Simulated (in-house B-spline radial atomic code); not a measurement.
# Mt³⁺: density, ELF and screening along the radius

Aim: the shell structure of Mt³⁺ in the radial density, the electron localisation function and the screened nuclear charge, under several settings.

The numbers are computed with in-house B-spline radial atomic code version 1 (several methods, spin-polarised, as named in each step; spherical all-electron atom at the radial basis limit), except any that are marked as measured or tabulated.

### 1 What is computed

```
element       : meitnerium (Z = 109)
charge        : +3
electrons     : 106
configuration : [Rn] 5f14 6d5 7s1
nucleus       : point (non-relativistic runs) or finite (X2C runs)
```

The outer shells:

[Rn] 5f14 6d5 7s1
```
[Rn] core
5f [↑↓][↑↓][↑↓][↑↓][↑↓][↑↓][↑↓]
6d [↑ ][↑ ][↑ ][↑ ][↑ ]
7s [↑ ]
```

Where spins are not typed, each open shell is filled with up spins first.

The configuration is taken from the isoelectronic series, and need not be the lowest at this charge.

### 2 LDA (VWN5), non-rel.

The run's settings:

```ini
Z = 109
electrons = 106.0
configuration = [Rn] 5f14 6d5 7s1
hamiltonian = nr
method = lda,vwn
spin_polarised = True
```

Run with:

```bash
> python run_scf.py task.json out
```

task.json lists these runs, among others, and the program works through them in turn.

Results of the run (chosen fields of its result record, rounded):

```text
status: converged
scf [iteration, energy, orbital gradient]:
  - [1, -38362.7649828, 1.25]
  - [2, -38363.3258807, 0.641]
  - [3, -38375.0413866, 0.045]
  - [4, -38375.0937131, 0.0153]
  - [5, -38375.099544, 0.0061]
  - [6, -38375.1004419, 0.00115]
  - [7, -38375.1004683, 0.000458]
  - [8, -38375.1004747, 1.71e-05]
  - [9, -38375.1004747, 1.32e-06]
  - [10, -38375.1004747, 1.38e-07]
energy [hartree]: {"total": -38375.1004747, "kinetic": 38366.3543248, "nuclear": -90886.8971651, "coulomb": 14707.1058908, "xc": -561.663525236}
orbitals [hartree, bohr; first row names the columns]:
  - ["name", "occ", "eps", "<r>", "<r^2>", "<1/r>", "r_max", "density_at_nucleus", "spin_orbit_zeta"]
  - ["1s up", 1.0, -5248.5109, 0.013862, 0.00025661, 108.39, 0.0092104, 407620.0, "-"]
  - ["1s down", 1.0, -5248.5101, 0.013862, 0.00025661, 108.39, 0.0092104, 407620.0, "-"]
  - ["2s up", 1.0, -943.39646, 0.057653, 0.0038904, 25.89, 0.049604, 46457.0, "-"]
  - ["2s down", 1.0, -943.38825, 0.057653, 0.0038904, 25.89, 0.049604, 46457.0, "-"]
  - ["2p up", 3.0, -918.09511, 0.048512, 0.0028428, 25.951, 0.038297, "-", 135.8]
  - ["2p down", 3.0, -918.08823, 0.048512, 0.0028428, 25.951, 0.038297, "-", 135.8]
  - ["3s up", 1.0, -252.51519, 0.14171, 0.022849, 10.349, 0.13269, 11089.0, "-"]
  - ["3s down", 1.0, -252.51098, 0.14171, 0.022849, 10.349, 0.13269, 11090.0, "-"]
  - ["3p up", 3.0, -239.6188, 0.13381, 0.020667, 10.327, 0.12386, "-", 31.785]
  - ["3p down", 3.0, -239.61483, 0.13381, 0.020667, 10.327, 0.12386, "-", 31.785]
  - ["3d up", 5.0, -215.43232, 0.11515, 0.015391, 10.301, 0.095801, "-", 5.472]
  - ["3d down", 5.0, -215.42689, 0.11515, 0.015391, 10.301, 0.095802, "-", 5.4719]
  - ["4s up", 1.0, -70.756737, 0.29379, 0.096938, 4.8448, 0.28324, 3191.3, "-"]
  - ["4s down", 1.0, -70.750524, 0.29378, 0.096931, 4.8449, 0.28324, 3191.4, "-"]
  - ["4p up", 3.0, -64.442322, 0.2908, 0.095633, 4.7806, 0.27865, "-", 8.89]
  - ["4p down", 3.0, -64.435865, 0.29079, 0.095627, 4.7807, 0.27866, "-", 8.8902]
  - ["4d up", 5.0, -52.552364, 0.28212, 0.091139, 4.6562, 0.26445, "-", 1.4289]
  - ["4d down", 5.0, -52.545142, 0.28212, 0.091133, 4.6563, 0.26445, "-", 1.429]
  - ["5s up", 1.0, -17.595996, 0.57837, 0.3733, 2.3756, 0.55704, 925.33, "-"]
  - ["5s down", 1.0, -17.582984, 0.5783, 0.37316, 2.3757, 0.55708, 925.21, "-"]
  - ["5p up", 3.0, -14.874913, 0.59336, 0.39451, 2.2925, 0.56639, "-", 2.456]
  - ["5p down", 3.0, -14.861494, 0.59321, 0.39426, 2.2927, 0.56643, "-", 2.4562]
  - ["4f up", 7.0, -35.800111, 0.26082, 0.078252, 4.4747, 0.21719, "-", 0.33577]
  - ["4f down", 7.0, -35.793373, 0.26081, 0.078244, 4.4749, 0.21719, "-", 0.33579]
  - ["5d up", 5.0, -9.9448516, 0.63045, 0.44976, 2.1116, 0.58691, "-", 0.34808]
  - ["5d down", 5.0, -9.9294621, 0.62996, 0.44891, 2.1127, 0.58694, "-", 0.3484]
  - ["6s up", 1.0, -3.6898216, 1.2325, 1.6892, 1.0552, 1.1417, 193.95, "-"]
  - ["6s down", 1.0, -3.5963841, 1.2246, 1.6683, 1.0641, 1.1361, 198.34, "-"]
  - ["6p up", 3.0, -2.8225129, 1.3397, 2.0045, 0.96354, 1.2186, "-", 0.4512]
  - ["6p down", 3.0, -2.7186247, 1.3307, 1.9792, 0.97239, 1.2111, "-", 0.4628]
  - ["5f up", 7.0, -3.7295264, 0.73984, 0.63695, 1.7493, 0.63472, "-", 0.057709]
  - ["5f down", 7.0, -3.7038927, 0.7363, 0.62989, 1.7558, 0.63431, "-", 0.058141]
  - ["6d up", 5.0, -1.4768173, 1.6927, 3.2427, 0.7511, 1.4609, "-", 0.04233]
  - ["7s up", 1.0, -1.0504086, 2.7536, 8.3933, 0.45605, 2.5548, 35.615, "-"]
sum_r [bohr^k]: {"-1": 833.8247, "1": 54.51369, "2": 59.51293}
density_at_nucleus [bohr^-3]: 938992.9
spin_density_at_nucleus [bohr^-3]: 30.93803
mass_velocity [hartree]: -12298.31
darwin [hartree]: 8561.293
radius_at_0.001 [bohr]: 3.925
radius_enclosing_fraction [bohr]: {"0.5": 0.3172, "0.9": 1.217, "0.99": 2.569}
slater [hartree]: {"F0(6d up,6d up)": 0.53246, "F2(6d up,6d up)": 0.28832, "F4(6d up,6d up)": 0.19505, "F0(6d up,7s up)": 0.38104, "G2(6d up,7s up)": 0.072126, "F0(7s up,7s up)": 0.32644}
```

Run time: 0.31 s. Hardware: 1 thread, shared host.

radius_at_0.001 is where the density falls to 0.001 electrons per bohr³.

The record's radial tables, every 2nd point:

| r (bohr) | 4πr²n (1/bohr) | ELF | screened charge r·V (e) | reduced gradient s | 4πr²(n↑−n↓) |
| --- | --- | --- | --- | --- | --- |
| 0.00294 | 53.79 | 0.9975 | 106.6 | 0.4430 | 0.001701 |
| 0.00467 | 93.42 | 0.9932 | 105.2 | 0.4967 | 0.002742 |
| 0.00742 | 131.8 | 0.9677 | 103.2 | 0.5826 | 0.003032 |
| 0.0118 | 141.6 | 0.7621 | 100.2 | 0.6718 | 0.001106 |
| 0.0187 | 134.5 | 0.3485 | 95.98 | 0.5108 | 0.001801 |
| 0.0297 | 177.3 | 0.5673 | 89.93 | 0.2622 | 0.03367 |
| 0.0472 | 206.9 | 0.6459 | 81.75 | 0.3933 | 0.1440 |
| 0.0750 | 187.1 | 0.4090 | 71.33 | 0.2658 | 0.2337 |
| 0.119 | 205.3 | 0.6438 | 58.80 | 0.3294 | 0.001379 |
| 0.189 | 155.6 | 0.4093 | 45.11 | 0.2041 | 0.3508 |
| 0.300 | 128.8 | 0.6515 | 31.72 | 0.4607 | 0.03412 |
| 0.477 | 67.78 | 0.4640 | 20.22 | 0.1537 | 0.9065 |
| 0.757 | 46.32 | 0.5439 | 11.10 | 0.5152 | -0.03127 |
| 1.20 | 17.81 | 0.5229 | 5.967 | 0.4809 | 3.278 |
| 1.91 | 5.472 | 0.4953 | 3.647 | 0.9622 | 3.118 |
| 3.03 | 0.8270 | 0.3096 | 3.071 | 1.856 | 0.7821 |
| 4.82 | 0.03748 | 0.2288 | 3.002 | 7.545 | 0.03745 |
| 7.65 | 0.00008 | 0.007228 | 3.000 | 87.03 | 0.00008 |

### 3 PBE, non-rel.

The run's settings:

```ini
Z = 109
electrons = 106.0
configuration = [Rn] 5f14 6d5 7s1
hamiltonian = nr
method = pbe,pbe
spin_polarised = True
```

Main fields:

```text
status: converged
scf [iteration, energy, orbital gradient]:
  - [1, -38374.9989456, 1.5]
  - [2, -38375.8179752, 0.624]
  - [3, -38387.3135441, 0.0433]
  - [4, -38387.3614154, 0.0145]
  - [5, -38387.3669218, 0.00555]
  - [6, -38387.36772, 0.000904]
  - [7, -38387.367737, 0.000253]
  - [8, -38387.3677387, 5.43e-05]
  - [9, -38387.3677388, 1.95e-06]
  - [10, -38387.3677388, 1.63e-07]
energy [hartree]: {"total": -38387.3677388, "kinetic": 38380.9989643, "nuclear": -90902.6091418, "coulomb": 14708.2586555, "xc": -574.016216719}
orbitals [hartree, bohr; first row names the columns]:
  - ["name", "occ", "eps", "<r>"]
  - ["1s up", 1.0, -5251.1347, 0.013857]
  - ["1s down", 1.0, -5251.1343, 0.013857]
  - ["2s up", 1.0, -943.74587, 0.057635]
  - ["2s down", 1.0, -943.73718, 0.057635]
  - ["2p up", 3.0, -918.25199, 0.048506]
  - ["2p down", 3.0, -918.24514, 0.048506]
  - ["3s up", 1.0, -252.59368, 0.14166]
  - ["3s down", 1.0, -252.59021, 0.14166]
  - ["3p up", 3.0, -239.64289, 0.13378]
  - ["3p down", 3.0, -239.63967, 0.13378]
  - ["3d up", 5.0, -215.4326, 0.11514]
  - ["3d down", 5.0, -215.42733, 0.11514]
  - ["4s up", 1.0, -70.790427, 0.29352]
  - ["4s down", 1.0, -70.785344, 0.29351]
  - ["4p up", 3.0, -64.45395, 0.29059]
  - ["4p down", 3.0, -64.44842, 0.29058]
  - ["4d up", 5.0, -52.546687, 0.28197]
  - ["4d down", 5.0, -52.539927, 0.28196]
  - ["5s up", 1.0, -17.616884, 0.5782]
  - ["5s down", 1.0, -17.604857, 0.57823]
  - ["5p up", 3.0, -14.886409, 0.59322]
  - ["5p down", 3.0, -14.874431, 0.59319]
  - ["4f up", 7.0, -35.781902, 0.26074]
  - ["4f down", 7.0, -35.775488, 0.26073]
  - ["5d up", 5.0, -9.9453041, 0.63028]
  - ["5d down", 5.0, -9.9321775, 0.62989]
  - ["6s up", 1.0, -3.6810571, 1.2349]
  - ["6s down", 1.0, -3.576011, 1.2246]
  - ["6p up", 3.0, -2.8161154, 1.342]
  - ["6p down", 3.0, -2.6972249, 1.3307]
  - ["5f up", 7.0, -3.7190377, 0.73979]
  - ["5f down", 7.0, -3.6957567, 0.7358]
  - ["6d up", 5.0, -1.4733155, 1.6901]
  - ["7s up", 1.0, -1.0377117, 2.7673]
sum_r [bohr^k]: {"-1": 833.9689, "1": 54.51288, "2": 59.54969}
```

Wall time 0.14 s (1 thread, shared host).

The record's radial tables, every 4th point:

| r (bohr) | 4πr²n (1/bohr) | ELF | screened charge r·V (e) | reduced gradient s | 4πr²(n↑−n↓) |
| --- | --- | --- | --- | --- | --- |
| 0.00295 | 54.09 | 0.9975 | 106.6 | 0.4433 | 0.001629 |
| 0.00743 | 132.0 | 0.9676 | 103.2 | 0.5830 | 0.002839 |
| 0.0188 | 134.6 | 0.3467 | 95.92 | 0.5065 | 0.001420 |
| 0.0473 | 206.8 | 0.6446 | 81.70 | 0.3941 | 0.1436 |
| 0.119 | 205.3 | 0.6440 | 58.79 | 0.3296 | -0.0004108 |
| 0.301 | 127.9 | 0.6485 | 31.63 | 0.4651 | 0.02831 |
| 0.760 | 45.88 | 0.5395 | 11.04 | 0.5199 | -0.05203 |
| 1.92 | 5.376 | 0.4931 | 3.633 | 0.9729 | 3.105 |
| 4.84 | 0.03895 | 0.2595 | 3.002 | 7.255 | 0.03892 |

(Part 1 of 2 ends here.)
